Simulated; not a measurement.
# AgAt (AgI-type): how the settings move a single-point run

Question: which choices in the input matter for AgAt (AgI-type)?

Program: an electronic-structure code. Level of theory: reference: DFT PBE, scalar-relativistic, plane waves, PAW. These are calculated values, not measurements.

2 further runs of the same task are left out: 2 that didn't finish.

**1. The structure to begin with**

The structure is cubic, space group F-43m (No. 216). The conventional cell has a = 6.817 Å, b = 6.817 Å, c = 6.817 Å, α = 90.00°, β = 90.00°, γ = 90.00°. Ag (site symmetry -43m) is surrounded by 4 At at 2.95 Å. At (site symmetry -43m) is surrounded by 4 Ag at 2.95 Å.

Structure file:

```xyz
2
Lattice="0.0000 3.4087 3.4087 3.4087 0.0000 3.4087 3.4087 3.4087 0.0000" Properties=species:S:1:pos:R:3 pbc="T T T"
Ag    0.0000    0.0000    0.0000
At    5.1130    5.1130    5.1130
```

**2. Reference**

The input, input.yaml:

```yaml
crystal:
  lattice:
    - [0.0, 3.4086957611, 3.4086957611]
    - [3.4086957611, 0.0, 3.4086957611]
    - [3.4086957611, 3.4086957611, 0.0]
  atoms:
    - { symbol: Ag, position: [0.0, 0.0, 0.0] }
    - { symbol: At, position: [0.75, 0.75, 0.75] }
basis:
  ecutwfc: 600
  ecutrho_ratio: 5
kpoints:
  mp_grid: { grid: [8, 8, 8] }
hamiltonian:
  xc: pbe
scf:
  occupations: { method: gaussian, width: 0.05 }
output:
  forces: true
  stress: true
  eigenvalues: true
```

The run is started by

```sh
$ dft run input.yaml --threads 2 --pin off --max-ram 3072MiB --backend cpu --events-out ev --progress --plain --runs-dir out
```

From the output:

```text
[...]
Basis set: ecut = 600 eV, 2685 PW (Γ), exchange–correlation on 90×90×90 points (8 copies of the dense FFT grid, shifted against one another)
[...]
k-points: 29 of 512 (time reversal used)
[...]
SCF iter   1: F=—  HF=-25345.617554 eV  |F-HF|=—  |Δ(HF+E_count)|=         —  Δρ=1.77e-2  dr2=3.42e-1  ethr=3.10e-3  ⟨swp⟩=5.4  Hψ=3326  notcnv=0
preconditioner: auto → none  [insulator: Δε(μ)=0.375 eV  Ē_g=10.137 eV  σ=0.050 eV  W_gap=1.00  n_scr=14 (ndim 8)  ℏωp=17.7 eV  f_vac=0.267  D(μ)=0.00/eV (n_scr^D=0)  ε∞_Penn≈4.0]
SCF iter   2: F=—  HF=-25345.537263 eV  |F-HF|=—  |Δ(HF+E_count)|=   8.03e-2  Δρ=1.00e-2  dr2=8.57e-2  ethr=7.76e-4  ⟨swp⟩=3.0  Hψ=1655  notcnv=0  defer=28
[...]
SCF iter   6: F=—  HF=-25345.518615 eV  |F-HF|=—  |Δ(HF+E_count)|=   2.18e-4  Δρ=1.66e-5  dr2=2.83e-7  ethr=3.00e-8  ⟨swp⟩=2.0  Hψ=996  notcnv=0  defer=28
SCF iter   7: F=-25345.518616 eV  HF=-25345.518616 eV  |F-HF|=1.11e-8  |Δ(HF+E_count)|=   8.22e-8  Δρ=3.00e-6  dr2=8.15e-9  ethr=2.27e-10  ⟨swp⟩=11.4  Hψ=4113  notcnv=0
[...]
SCF converged after 7 iterations
Free energy (F): -25345.518616 eV
[...]
E sigma→0 (E₀):  -25345.518616 eV
Fermi energy:    7.040128 eV
[...]
  P = ⅓ Tr σ = 0.0003 GPa (0.003 kbar)
[...]
```

Run time: 6.8 s. Hardware: 2 threads of Arm Neoverse N1, shared host; peak memory 0.41 GiB.

**3. Variant: mp_grid.grid [4, 4, 4], dr2_threshold 1.0e-05**

Edit input.yaml of step 2 so:

```diff
@@ -12,3 +12,3 @@
 kpoints:
-  mp_grid: { grid: [8, 8, 8] }
+  mp_grid: { grid: [4, 4, 4] }
 hamiltonian:
@@ -17,2 +17,3 @@
   occupations: { method: gaussian, width: 0.05 }
+  convergence: { dr2_threshold: 1.0e-05 }
 output:
@@ -20,2 +21,5 @@
   stress: true
-  eigenvalues: true
+  write_density: true
+  write_potential: true
+  elf: true
+  volumetric_format: npy
```

The run is started by

```sh
$ dft run input.yaml --threads 2 --pin off --max-ram 3072MiB --backend cpu --events-out ev --progress --plain --runs-dir out
```

What it wrote:

```text
Warning: basis.ecutwfc = 600 eV is below the records' recommended 620 eV, and the density's cutoff is lower with it unless basis.ecutrho_ratio is high enough to keep the records' density cutoff: compare with a run at a higher cutoff
Warning: scf.convergence.dr2_threshold = 1e-5 eV is looser than this run's default, which is 1e-7 eV or tighter. The error in the forces grows as the threshold's square root, so leave the key out unless less accurate forces are enough
Warning: output.stress: scf.convergence.dr2_threshold = 1e-5 eV is looser than the 2e-10 eV advised for a printed stress (1e-10 eV for each atom of the cell: 2). What an SCF threshold leaves in a stress goes as its square root, and in the free energy as the threshold itself, and one threshold admits the most on a small cell: of the crystals measured, under no hybrid functional and no lock of the moments, on runs that ended without the residual-converged pass, on stresses that held no estimate of that error, the worst erred by over 100 MPa in a component at 1e-7 eV an atom and by under 5 at 1e-10. Set scf.convergence.dr2_threshold to 2e-10 eV or tighter. The threshold is an SCF's pass mark: one that does not reach it within its budget of iterations ends unconverged, or closes short of it on a stop that the run arms, and scf.convergence.dr2_threshold's page says what that costs each kind of run
Warning: RAYON_NUM_THREADS=2 ignored (pool sized by the plan → 2); use --threads N
Engine: dft, aarch64-unknown-linux-gnu
Pseudopotentials: kind: paw
Pseudopotential: Ag, paw, valence charge 19, recommended cutoff 420 eV (normal), Ag.paw
Pseudopotential: At, paw, valence charge 25, recommended cutoff 620 eV (normal), At.paw
Functional definition: PBE
  parameter kappa = 0.804
  parameter beta = 0.06672455060314922
  exchange = pbe_x(kappa = kappa, mu = beta*pi^2/3)
  correlation = pbe_c(beta = beta)
Crystal: 2 atoms, lattice volume = 79.213 Å³
Basis set: ecut = 600 eV, 2685 PW (Γ), exchange–correlation on 90×90×90 points (8 copies of the dense FFT grid, shifted against one another)
Bands: 27, of which v1, the nominal top of the filled ones, is band 22 counted from 1 (21 counted from 0)
Symmetry: 24 space group operations
Space group: F-43m (ITA 216), of the structure as read, at distance tolerance 4.3e-5 Å
k-points: 8 of 64 (time reversal used)
Non-local potential: Ag, projectors of the file, l = 0: 3, l = 1: 2, l = 2: 2, l = 3: 1
Non-local potential: At, projectors of the file, l = 0: 3, l = 1: 3, l = 2: 3, l = 3: 2
PAW form: soft (Blöchl's): semilocal exchange-correlation on the pseudo side does not see the compensation charge
PAW one-centre angular grid: Ag, 590 points (default); XC on 64 Gauss nodes
PAW one-centre angular grid: At, 590 points (default); XC on 64 Gauss nodes
Initial density: superposition of atomic densities (chi_scale 0.1, normalization cell, long waves kept (reshape's long-wave potential 0.00 eV rms))
Initial wavefunctions: pseudopotential atomic-orbital guess
Functional: x = pbe(κ = 0.804, μ = 0.2195149727645171), c = pbe(β = 0.06672455060314922)
SCF iter   1: F=—  HF=-25345.584580 eV  |F-HF|=—  |Δ(HF+E_count)|=         —  Δρ=1.76e-2  dr2=3.28e-1  ethr=3.10e-3  ⟨swp⟩=5.2  Hψ=912  notcnv=0
preconditioner: auto → none  [insulator: Δε(μ)=0.375 eV  Ē_g=10.141 eV  σ=0.050 eV  W_gap=1.00  n_scr=14 (ndim 8)  ℏωp=17.7 eV  f_vac=0.267  D(μ)=0.00/eV (n_scr^D=0)  ε∞_Penn≈4.0]
SCF iter   2: F=—  HF=-25345.508631 eV  |F-HF|=—  |Δ(HF+E_count)|=   7.59e-2  Δρ=9.90e-3  dr2=8.29e-2  ethr=7.46e-4  ⟨swp⟩=3.0  Hψ=458  notcnv=0  defer=7
SCF iter   3: F=—  HF=-25345.489573 eV  |F-HF|=—  |Δ(HF+E_count)|=   1.91e-2  Δρ=3.32e-3  dr2=6.09e-3  ethr=1.88e-4  ⟨swp⟩=2.9  Hψ=390  notcnv=0  defer=7
SCF iter   4: F=—  HF=-25345.490688 eV  |F-HF|=—  |Δ(HF+E_count)|=   1.11e-3  Δρ=1.23e-3  dr2=9.22e-4  ethr=1.38e-5  ⟨swp⟩=2.0  Hψ=342  notcnv=0  defer=7
SCF iter   5: F=—  HF=-25345.490884 eV  |F-HF|=—  |Δ(HF+E_count)|=   1.96e-4  Δρ=1.95e-4  dr2=1.40e-5  ethr=2.09e-6  ⟨swp⟩=2.9  Hψ=361  notcnv=0  defer=7
SCF iter   6: F=-25345.490895 eV  HF=-25345.490895 eV  |F-HF|=5.14e-8  |Δ(HF+E_count)|=   1.09e-5  Δρ=1.70e-5  dr2=2.95e-7  ethr=2.27e-8  ⟨swp⟩=16.9  Hψ=2133  notcnv=0
SCF 1 converged in 6 iterations: F = -25345.490895 eV  dr2 = 2.95e-7
  Residual-converged pass: ⟨swp⟩=1.0  Hψ=248  notcnv=0  max |occ|·‖R‖ = 6.9e-9 eV (tolerance 1.0e-8 eV)  dr2=2.95e-7  dr2_onsite=1.51e-8  max |Δocc| = 9.2e-20
SCF converged after 6 iterations
Free energy (F): -25345.490895 eV
Harris-Foulkes:  -25345.490895 eV  (|F-HF|=5.14e-8)
Internal energy: -25345.490895 eV  (E = F + TS)
E sigma→0 (E₀):  -25345.490895 eV
Fermi energy:    7.050695 eV
--- Per-component energies (eV) ---
  E_band       = -1649.605483
  E_kinetic    = 1401.705295
  E_local      = -12120.599562  (includes V_loc(G=0)·N_el)
  E_nonlocal   = 2090.547261
  E_hartree    = 4424.031852
  E_xc         = -442.737197
  E_vxc        = -536.373941  (∫ρ·V_xc dr)
  E_paw        = -15119.595255  (= ΣΔE_a)
  E_vpaw       = -1332.904738  (= ΣTr[D̂ρ^β])
  E_aug_tail   = -0.000067  (compensation charges beyond the density's cutoff)
  E_ewald      = -5578.843223
  E_smearing   = -0.000000  (= −TS)
  E_closure    = 0.000000  (closes the sum)
  Σ components = -25345.490895   (vs F -25345.490895, Δ=0.00e0)
--- Forces (eV/Å), atoms counted from 1 ---
  atom   1  Ag    -0.00000000     0.00000000     0.00000000
  atom   2  At     0.00000000    -0.00000000    -0.00000000
  max |Σ_I F_I| component: 6.48e-17 eV/Å
--- Stress (GPa, compression-positive) ---
        0.186358       0.000000      -0.000000
       -0.000000       0.186358       0.000000
       -0.000000       0.000000       0.186358
  P = ⅓ Tr σ = 0.1864 GPa (1.864 kbar)
--- Band table (eV; the first three rows and the last of 8) ---
  k-point 0: bands = ["-174.0857", "-104.4429", "-104.4429", "-104.4429", "-83.7156", "-47.2296", "-47.2296", "-47.2296", "-27.4625", "-27.4625", "-27.4625", "-27.4575", "-27.4575", "-7.6702", "2.9500", "2.9500", "2.9500", "3.8029", "3.8029", "6.8042", "6.8042", "6.8042", "7.2917", "12.4188", "12.4188", "12.4188", "14.6822"]
  k-point 1: bands = ["-174.0857", "-104.4429", "-104.4429", "-104.4429", "-83.7156", "-47.2296", "-47.2296", "-47.2296", "-27.4626", "-27.4624", "-27.4624", "-27.4574", "-27.4574", "-7.5975", "2.9458", "3.0246", "3.0246", "3.7993", "3.7993", "5.0099", "6.4779", "6.4779", "8.7816", "12.2875", "12.8303", "12.8303", "15.3905"]
  k-point 2: bands = ["-174.0857", "-104.4429", "-104.4429", "-104.4429", "-83.7156", "-47.2296", "-47.2296", "-47.2296", "-27.4627", "-27.4623", "-27.4623", "-27.4574", "-27.4574", "-7.5226", "3.0925", "3.0925", "3.1609", "3.8189", "3.8189", "3.8743", "6.1706", "6.1706", "9.0113", "12.8692", "12.8692", "13.7520", "15.2372"]
  k-point 7: bands = ["-174.0857", "-104.4429", "-104.4429", "-104.4429", "-83.7156", "-47.2296", "-47.2296", "-47.2296", "-27.4626", "-27.4624", "-27.4620", "-27.4575", "-27.4572", "-7.4739", "3.0406", "3.2720", "3.3552", "3.7576", "3.9729", "4.0273", "4.9579", "5.2470", "11.2288", "11.9583", "12.4652", "13.6831", "16.1237"]
```

It took 3 s on 2 threads of Arm Neoverse N1, shared host; peak memory 0.37 GiB.

Changing the k-point mesh and convergence setting moves the energy by +13.9 meV/atom. Sampling errors of the energy have no fixed sign. Of the settings changed, the mesh is the one that moves energies this far. The variant is not converged in its settings.

**4. Changing settings: ecutwfc 550 eV, n_extra_bands 2**

Edit input.yaml of step 2 so:

```diff
@@ -9,3 +9,3 @@
 basis:
-  ecutwfc: 600
+  ecutwfc: "550 eV"
   ecutrho_ratio: 5
@@ -17,2 +17,3 @@
   occupations: { method: gaussian, width: 0.05 }
+  n_extra_bands: 2
 output:
@@ -20,2 +21,5 @@
   stress: true
-  eigenvalues: true
+  write_density: true
+  write_potential: true
+  elf: true
+  volumetric_format: npy
```

The run is started by

```sh
$ dft run input.yaml --threads 2 --pin off --max-ram 3072MiB --backend cpu --events-out ev --progress --plain --runs-dir out
```

What it wrote:

```text
Warning: basis.ecutwfc = 550 eV is below the records' recommended 620 eV, and the density's cutoff is lower with it unless basis.ecutrho_ratio is high enough to keep the records' density cutoff: compare with a run at a higher cutoff
Warning: RAYON_NUM_THREADS=2 ignored (pool sized by the plan → 2); use --threads N
scf.n_extra_bands = 2 over 22 filled bands (N_el = 44.0): the run solves 24 bands
[... 9 set-up lines as earlier in the session ...]
Crystal: 2 atoms, lattice volume = 79.213 Å³
Basis set: ecut = 550 eV, 2277 PW (Γ), exchange–correlation on 90×90×90 points (8 copies of the dense FFT grid, shifted against one another)
Bands: 24, of which v1, the nominal top of the filled ones, is band 22 counted from 1 (21 counted from 0)
[... 2 set-up lines as earlier in the session ...]
k-points: 29 of 512 (time reversal used)
[... 8 set-up lines as earlier in the session ...]
SCF iter   1: F=—  HF=-25345.611148 eV  |F-HF|=—  |Δ(HF+E_count)|=         —  Δρ=1.78e-2  dr2=3.43e-1  ethr=3.10e-3  ⟨swp⟩=5.1  Hψ=2738  notcnv=0
preconditioner: auto → none  [insulator: Δε(μ)=0.375 eV  Ē_g=8.197 eV  σ=0.050 eV  W_gap=1.00  n_scr=14 (ndim 8)  ℏωp=17.7 eV  f_vac=0.267  D(μ)=0.00/eV (n_scr^D=0)  ε∞_Penn≈5.7]
SCF iter   2: F=—  HF=-25345.531206 eV  |F-HF|=—  |Δ(HF+E_count)|=   7.99e-2  Δρ=1.01e-2  dr2=8.70e-2  ethr=7.80e-4  ⟨swp⟩=3.0  Hψ=1450  notcnv=0
SCF iter   3: F=—  HF=-25345.510949 eV  |F-HF|=—  |Δ(HF+E_count)|=   2.03e-2  Δρ=3.32e-3  dr2=6.08e-3  ethr=1.98e-4  ⟨swp⟩=3.0  Hψ=1302  notcnv=0
SCF iter   4: F=—  HF=-25345.511870 eV  |F-HF|=—  |Δ(HF+E_count)|=   9.21e-4  Δρ=1.27e-3  dr2=9.75e-4  ethr=1.38e-5  ⟨swp⟩=2.0  Hψ=1160  notcnv=0
SCF iter   5: F=—  HF=-25345.512079 eV  |F-HF|=—  |Δ(HF+E_count)|=   2.09e-4  Δρ=1.95e-4  dr2=1.37e-5  ethr=2.22e-6  ⟨swp⟩=2.9  Hψ=1242  notcnv=0
SCF iter   6: F=—  HF=-25345.512087 eV  |F-HF|=—  |Δ(HF+E_count)|=   7.51e-6  Δρ=1.84e-5  dr2=3.07e-7  ethr=3.12e-8  ⟨swp⟩=2.0  Hψ=947  notcnv=0
SCF iter   7: F=-25345.512087 eV  HF=-25345.512087 eV  |F-HF|=1.31e-8  |Δ(HF+E_count)|=   1.63e-7  Δρ=3.11e-6  dr2=9.54e-9  ethr=2.27e-10  ⟨swp⟩=11.6  Hψ=5584  notcnv=0
SCF 1 converged in 7 iterations: F = -25345.512087 eV  dr2 = 9.54e-9
SCF converged after 7 iterations
Free energy (F): -25345.512087 eV
Harris-Foulkes:  -25345.512087 eV  (|F-HF|=1.31e-8)
Internal energy: -25345.512087 eV  (E = F + TS)
E sigma→0 (E₀):  -25345.512087 eV
Fermi energy:    7.040313 eV
--- Per-component energies (eV) ---
  E_band       = -1650.554620
  E_kinetic    = 1401.316896
  E_local      = -12119.421104  (includes V_loc(G=0)·N_el)
  E_nonlocal   = 2090.674979
  E_hartree    = 4423.045432
  E_xc         = -442.663789
  E_vxc        = -536.283865  (∫ρ·V_xc dr)
  E_paw        = -15119.621216  (= ΣΔE_a)
  E_vpaw       = -1332.924633  (= ΣTr[D̂ρ^β])
  E_aug_tail   = -0.000063  (compensation charges beyond the density's cutoff)
  E_ewald      = -5578.843223
  E_smearing   = -0.000000  (= −TS)
  E_closure    = -0.000000  (closes the sum)
  Σ components = -25345.512087   (vs F -25345.512087, Δ=0.00e0)
--- Forces (eV/Å), atoms counted from 1 ---
  atom   1  Ag    -0.00000000     0.00000000    -0.00000000
  atom   2  At     0.00000000    -0.00000000    -0.00000000
  max |Σ_I F_I| component: 7.40e-17 eV/Å
--- Stress (GPa, compression-positive) ---
       -0.001153       0.000000      -0.000000
        0.000000      -0.001153       0.000000
       -0.000000       0.000000      -0.001153
  P = ⅓ Tr σ = -0.0012 GPa (-0.012 kbar)
--- Band table (eV; the first three rows and the last of 29) ---
  k-point 0: bands = ["-174.1270", "-104.4836", "-104.4836", "-104.4836", "-83.7230", "-47.2360", "-47.2360", "-47.2360", "-27.4993", "-27.4993", "-27.4993", "-27.4944", "-27.4944", "-7.6933", "2.9428", "2.9428", "2.9428", "3.7997", "3.7997", "6.7899", "6.7899", "6.7899", "7.2853", "12.4132"]
  k-point 1: bands = ["-174.1270", "-104.4836", "-104.4836", "-104.4836", "-83.7230", "-47.2360", "-47.2360", "-47.2360", "-27.4996", "-27.4995", "-27.4995", "-27.4946", "-27.4946", "-7.6723", "2.9317", "2.9650", "2.9650", "3.7968", "3.7968", "5.9540", "6.6914", "6.6914", "8.0859", "12.1532"]
  k-point 2: bands = ["-174.1270", "-104.4836", "-104.4836", "-104.4836", "-83.7230", "-47.2360", "-47.2360", "-47.2360", "-27.4997", "-27.4994", "-27.4994", "-27.4945", "-27.4945", "-7.6208", "2.9376", "3.0174", "3.0174", "3.7960", "3.7960", "5.0014", "6.4643", "6.4643", "8.7736", "12.2771"]
  k-point 28: bands = ["-174.1270", "-104.4836", "-104.4836", "-104.4836", "-83.7230", "-47.2361", "-47.2360", "-47.2360", "-27.4997", "-27.4996", "-27.4993", "-27.4946", "-27.4945", "-7.4977", "3.0324", "3.2625", "3.3483", "3.7540", "3.9688", "4.0221", "4.9464", "5.2370", "11.2200", "11.9491"]
```

It took 8.6 s on 2 threads of Arm Neoverse N1, shared host; peak memory 0.4 GiB.

Changing the cutoff and band count moves the energy by +3.3 meV/atom. The lower cutoff gives the higher energy: the smaller basis describes the state less well.

(Part 1 of 2 ends here.)
